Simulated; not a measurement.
# BaSr2: a trial structure relaxed, part 2 of 2

Aim: relax BaSr2 from this start, MoSi2 (C11b) type (I4/mmm, No. 139), and see where it ends.

DFT PBE, scalar-relativistic, plane waves, PAW. Earlier steps stand in the parts before.

**4. Relaxing cell and atoms**

input.yaml reads:

```yaml
crystal:
  lattice:
    - [-2.4124455321, 2.4124455321, 7.3759066869]
    - [2.4124455321, -2.4124455321, 7.3759066869]
    - [2.4124455321, 2.4124455321, -7.3759066869]
  atoms:
    - { symbol: Ba, position: [0.0, 0.0, 0.0] }
    - { symbol: Sr, position: [0.6709050797, 0.6709050797, 0.0] }
    - { symbol: Sr, position: [0.3290949203, 0.3290949203, 0.0] }
basis:
  ecutwfc: 420
kpoints:
  mp_grid: { grid: [14, 14, 14] }
hamiltonian:
  xc: pbe
scf:
  occupations: { method: gaussian, width: 0.1 }
output:
  forces: true
  stress: true
  eigenvalues: true
relax:
  adjacent_minimum: "off"
  f_tol: 0.01
  max_steps: 80
  cell: { stress_tol: 0.05 }
```

On the command line:

```console
$ dft run input.yaml --threads 1 --pin off --max-ram 2560MiB --backend cpu --events-out ev --progress --plain --runs-dir out
```

The log of the run:

```text
Warning: RAYON_NUM_THREADS=1 ignored (pool sized by the plan → 1); use --threads N
basis.fft_grid_basis auto: the FFT boxes are laid along the combinations [[1, 0, 1], [0, 1, 1], [0, 0, 1]] of the cell's own vectors, 4.825, 4.825 and 8.127 Å long. The dense box has 36×36×60 points. Along the cell's own vectors, as sized, it would have 60×60×60, 2.78 times as many. Of the 16 symmetry operations that the crystal satisfies within crystal.symmetry.tolerance (time reversal apart; of a slab, those that keep its plane) the dense box along the cell's own vectors carries 16, and the one as laid loses 12 of those. basis.fft_grid_basis: typed keeps the cell's own vectors: state it where this run's energies or levels are differenced outside the engine with another run's, or held beside a run that keeps those vectors.
Engine: dft, x86_64-unknown-linux-gnu
Pseudopotentials: kind: paw
Pseudopotential: Ba, paw, valence charge 10, recommended cutoff 420 eV (normal), Ba.paw
Pseudopotential: Sr, paw, valence charge 10, recommended cutoff 420 eV (normal), Sr.paw
Functional definition: PBE
  parameter kappa = 0.804
  parameter beta = 0.06672455060314922
  exchange = pbe_x(kappa = kappa, mu = beta*pi^2/3)
  correlation = pbe_c(beta = beta)
Crystal: 3 atoms, lattice volume = 171.708 Å³
Basis set: ecut = 420 eV, 3317 PW (Γ), FFT grids on a1+a3, a2+a3, a3, exchange–correlation on 72×72×120 points (8 copies of the dense FFT grid, shifted against one another)
Bands: 19, of which v1, the nominal top of the filled ones, is band 15 counted from 1 (14 counted from 0)
Symmetry: 16 space group operations
Space group: I4/mmm (ITA 139), of the structure as read, at distance tolerance 5.6e-5 Å
k-points: 244 of 2744
Non-local potential: Ba, projectors of the file, l = 0: 3, l = 1: 2, l = 2: 2, l = 3: 2
Non-local potential: Sr, projectors of the file, l = 0: 3, l = 1: 2, l = 2: 2
PAW form: soft (Blöchl's): semilocal exchange-correlation on the pseudo side does not see the compensation charge
PAW one-centre angular grid: Ba, 194 points (default); XC on 64 Gauss nodes
PAW one-centre angular grid: Sr, 110 points (default); XC on 64 Gauss nodes
Initial density: superposition of atomic densities (neutral atoms: chi_scale 0, normalization atom), corrected by the library's trained network
Initial wavefunctions: pseudopotential atomic-orbital guess
Functional: x = pbe(κ = 0.804, μ = 0.2195149727645171), c = pbe(β = 0.06672455060314922)
SCF iter   1: F=—  HF=-13037.968228 eV  |F-HF|=—  |Δ(HF+E_count)|=         —  Δρ=1.12e-3  dr2=5.47e-3  ethr=1.77e-3  ⟨swp⟩=8.3  Hψ=28016  notcnv=0
preconditioner: auto → Kerker (q_TF=auto, 2.040 Å⁻¹)  [metal: Δε(μ)=0.002 eV  Ē_g=1.810 eV  σ=0.100 eV  W_gap=0.01  n_scr=32 (ndim 8)  ℏωp=6.9 eV  f_vac=0.000  D(μ)=3.61/eV (n_scr^D=24)]
SCF iter   2: F=—  HF=-13037.969210 eV  |F-HF|=—  |Δ(HF+E_count)|=   9.82e-4  Δρ=6.33e-4  dr2=1.99e-3  ethr=1.82e-5  ⟨swp⟩=2.4  Hψ=9764  notcnv=0
SCF iter   3: F=—  HF=-13037.969292 eV  |F-HF|=—  |Δ(HF+E_count)|=   8.25e-5  Δρ=2.28e-4  dr2=2.53e-4  ethr=6.63e-6  ⟨swp⟩=1.9  Hψ=5019  notcnv=0
SCF iter   4: F=—  HF=-13037.969264 eV  |F-HF|=—  |Δ(HF+E_count)|=   2.89e-5  Δρ=8.04e-5  dr2=1.01e-5  ethr=8.42e-7  ⟨swp⟩=2.1  Hψ=5489  notcnv=0
SCF iter   5: F=—  HF=-13037.969281 eV  |F-HF|=—  |Δ(HF+E_count)|=   1.71e-5  Δρ=1.16e-5  dr2=8.54e-7  ethr=3.38e-8  ⟨swp⟩=2.7  Hψ=7151  notcnv=0
SCF iter   6: F=-13037.969281 eV  HF=-13037.969281 eV  |F-HF|=1.94e-8  |Δ(HF+E_count)|=   1.14e-7  Δρ=4.24e-6  dr2=4.75e-8  ethr=3.33e-10  ⟨swp⟩=9.5  Hψ=30183  notcnv=0
SCF 1 converged in 6 iterations: F = -13037.969281 eV  dr2 = 4.75e-8
relax step   1: F+E_penalty+E_count = -13037.96928054 eV  Δ(F+E_penalty+E_count) = +0.000e0 eV  max|allowed force component| = 1.840e-5 eV/Å  Δτ_max = 0.0000 Å  P = -0.001 GPa  Ω = 171.708 Å³  (6 SCF iters, dr2 threshold 1.00e-7 eV, accepted)
Initial density: handed on by an earlier stage of this run
Initial wavefunctions: pseudopotential atomic-orbital guess (no wavefunctions were taken with the density)
iter 1 solved again at ethr=4.36e-7 eV; its pass at ethr=3.10e-3 eV (dr2=1.31e-4 eV) is discarded
SCF iter   1: F=—  HF=-13037.969260 eV  |F-HF|=—  |Δ(HF+E_count)|=         —  Δρ=3.89e-6  dr2=2.90e-8  ethr=4.36e-7  ⟨swp⟩=4.5  Hψ=45271  notcnv=0
eigensolver tolerance schedule: the retry pair's looser diagonalisation over-reported the residual by 4508.34 of it (diagonalisation noise at 1.74 of the residual, at the tolerance the schedule requests for it); recorded, not acted on — ethr = c·dr2/N_el stays at c = 1.0e-1
preconditioner: auto → Kerker (q_TF=auto, 2.040 Å⁻¹)  [metal: Δε(μ)=0.001 eV  Ē_g=1.810 eV  σ=0.100 eV  W_gap=0.01  n_scr=32 (ndim 8)  ℏωp=6.9 eV  f_vac=0.000  D(μ)=3.62/eV (n_scr^D=24)]
SCF iter   2: F=—  HF=-13037.969281 eV  |F-HF|=—  |Δ(HF+E_count)|=   2.05e-5  Δρ=2.77e-6  dr2=2.90e-8  ethr=9.67e-11  ⟨swp⟩=3.4  Hψ=11217  notcnv=0
SCF iter   3: F=—  HF=-13037.969281 eV  |F-HF|=—  |Δ(HF+E_count)|=  9.71e-10  Δρ=1.26e-6  dr2=8.00e-9  ethr=9.65e-11  ⟨swp⟩=1.0  Hψ=4637  notcnv=0
SCF iter   4: F=—  HF=-13037.969281 eV  |F-HF|=—  |Δ(HF+E_count)|=  5.97e-10  Δρ=2.03e-7  dr2=2.06e-10  ethr=2.67e-11  ⟨swp⟩=1.8  Hψ=4993  notcnv=0
SCF iter   5: F=—  HF=-13037.969281 eV  |F-HF|=—  |Δ(HF+E_count)|=  2.36e-11  Δρ=7.09e-8  dr2=3.26e-11  ethr=1.00e-12  ⟨swp⟩=2.4  Hψ=6490  notcnv=0
SCF iter   6: F=-13037.969281 eV  HF=-13037.969281 eV  |F-HF|=9.09e-12  |Δ(HF+E_count)|=  5.46e-12  Δρ=3.24e-8  dr2=8.34e-12  ethr=1.00e-12  ⟨swp⟩=7.7  Hψ=26203  notcnv=0
SCF 2 converged in 6 iterations: F = -13037.969281 eV  dr2 = 8.34e-12
relax step   2: F+E_penalty+E_count = -13037.96928056 eV  Δ(F+E_penalty+E_count) = -1.865e-8 eV  max|allowed force component| = 5.672e-5 eV/Å  Δτ_max = 0.0000 Å  P = -0.001 GPa  Ω = 171.708 Å³  stress off target by 1.07e-2 GPa  SCF on the basis re-selected at this cell (its energy is not comparable with the rows above)  (6 SCF iters)
basis re-selected at this cell: Δ(F+E_penalty+E_count) = -1.865e-8 eV, ΔP = -0.000 GPa vs the last step (what re-selecting the basis moved, of the pressure what is left beyond the Pulay correction that the steps carried, after the strain that the cell walked since its last selection, with what the two solves' SCF thresholds leave and, on support functions, any second-order correction that the steps lacked; it is no measure of the basis error at this ecutwfc). This SCF's stress stands 1.07e-2 GPa from its target on what of the cell is left free (relax.cell.stress_tol is 5.00e-2 GPa) and its largest allowed force component is 5.67e-5 eV/Å (relax.f_tol is 1.00e-2 eV/Å): within both
SCF converged after 6 iterations
Free energy (F): -13037.969281 eV
Harris-Foulkes:  -13037.969281 eV  (|F-HF|=9.09e-12)
Internal energy: -13037.951171 eV  (E = F + TS)
E sigma→0 (E₀):  -13037.960226 eV
Entropy (-TS):   -0.018109 eV (-6.036 meV/atom)
Fermi energy:    5.388616 eV
--- Per-component energies (eV) ---
  E_band       = -354.703337
  E_kinetic    = 649.394557
  E_local      = -1917.652455  (includes V_loc(G=0)·N_el)
  E_nonlocal   = 462.764438
  E_hartree    = 510.069694
  E_xc         = -509.052823
  E_vxc        = -452.200793  (∫ρ·V_xc dr)
  E_paw        = -10615.250086  (= ΣΔE_a)
  E_vpaw       = -117.148490  (= ΣTr[D̂ρ^β])
  E_aug_tail   = -0.000004  (compensation charges beyond the density's cutoff)
  E_ewald      = -1618.224493
  E_smearing   = -0.018109  (= −TS)
  E_closure    = 0.000000  (closes the sum)
  Σ components = -13037.969281   (vs F -13037.969281, Δ=0.00e0)
--- Forces (eV/Å), atoms counted from 1 ---
  atom   1  Ba     0.00000000     0.00000000     0.00000000
  atom   2  Sr    -0.00000000    -0.00000000    -0.00005672
  atom   3  Sr     0.00000000    -0.00000000     0.00005672
  max |Σ_I F_I| component: 1.73e-18 eV/Å
--- Stress (GPa, compression-positive) ---
        0.003179       0.000000      -0.000000
        0.000000       0.003179      -0.000000
       -0.000000      -0.000000      -0.010678
  P = ⅓ Tr σ = -0.0014 GPa (-0.014 kbar)
--- Band table (eV; the first three rows and the last of 244) ---
  k-point 0: bands = ["-31.1724", "-31.1580", "-23.3857", "-13.1947", "-13.1751", "-13.1751", "-13.1185", "-13.1005", "-13.1005", "-8.5866", "-8.5220", "-8.5220", "2.0425", "4.6285", "4.9849", "5.6064", "5.8244", "7.4772", "7.4772"]
  k-point 1: bands = ["-31.1720", "-31.1583", "-23.3852", "-13.1957", "-13.1772", "-13.1766", "-13.1153", "-13.1034", "-13.1011", "-8.5852", "-8.5281", "-8.5274", "2.1336", "4.6965", "5.0192", "5.6277", "5.7822", "7.2119", "7.4398"]
  k-point 2: bands = ["-31.1708", "-31.1590", "-23.3838", "-13.1984", "-13.1829", "-13.1786", "-13.1116", "-13.1085", "-13.1028", "-8.5813", "-8.5446", "-8.5426", "2.3982", "4.8934", "5.1118", "5.6882", "5.6915", "6.6872", "6.9203"]
  k-point 243: bands = ["-31.1722", "-31.1582", "-23.3857", "-13.1865", "-13.1764", "-13.1764", "-13.1259", "-13.0992", "-13.0992", "-8.5903", "-8.5218", "-8.5218", "2.8107", "3.1137", "5.0928", "5.1216", "7.2029", "7.2029", "7.2221"]
--- Relaxed structure (1 steps of the walk, 1 accepted, 1 SCFs on fresh bases) ---
  F+E_penalty+E_count = -13037.96928056 eV   max|allowed force component| = 5.672e-5 eV/Å   (the final SCF, on the basis selected at the relaxed cell)
  cell:  # Å, volume = 171.7080 Å³
    - [-2.4124455321, 2.4124455321, 7.3759066869]
    - [2.4124455321, -2.4124455321, 7.3759066869]
    - [2.4124455321, 2.4124455321, -7.3759066869]
  atoms:
    - { symbol: Ba, position: [0.0, 0.0, 0.0] }
    - { symbol: Sr, position: [0.6709050797, 0.6709050797, 0.0] }
    - { symbol: Sr, position: [0.3290949203, 0.3290949203, 0.0] }
```

Wall time 77 s (1 thread of Intel Xeon Platinum 8488C (Sapphire Rapids), shared host); peak memory 0.94 GiB.

Step by step:

```csv
step,energy from step 1 (eV/cell),largest force component (eV/Å),pressure (GPa),volume (Å³)
1,0.0000,0.0000,0.00,171.71
2,0.0000,0.0001,0.00,171.71
```

Step 1 is the start. Step 2 repeats the geometry before it on a plane-wave basis chosen anew for that cell, so its energy need not be comparable with the rows above.

Lengths and angles in the start's conventional setting:

|  | before | after | change |
| --- | --- | --- | --- |
| a (Å) | 4.825 | 4.825 | 0.0 % |
| b (Å) | 4.825 | 4.825 | 0.0 % |
| c (Å) | 14.752 | 14.752 | 0.0 % |
| volume (Å³/atom) | 57.24 | 57.24 | 0.0 % |
| shortest distance (Å) | 4.133 | 4.133 | 0.0 % |
| space group (0.01 Å) | I4/mmm | I4/mmm | same |

The run keeps the 16 symmetry operations of the start, so it could not have lowered the symmetry.

**5. Results**

The summary covers parts 1 to 2. Changes of volume or cell count from the first structure of part 1.

Formation energies count from the elements, computed with the same settings in runs not shown here.

| quantity | value |
| --- | --- |
| cell (conventional) | a = 4.825 Å, b = 4.825 Å, c = 14.752 Å, α = 90.00°, β = 90.00°, γ = 90.00° |
| space group | I4/mmm (No. 139) |
| volume | 57.24 Å³/atom |
| gap on the mesh | none (metal) |
| formation energy from the elements | +0.007 eV/atom |

In words: The space group stayed I4/mmm, and from the first guess the volume went from 33.06 to 57.24 Å³/atom. Its formation energy is near zero.
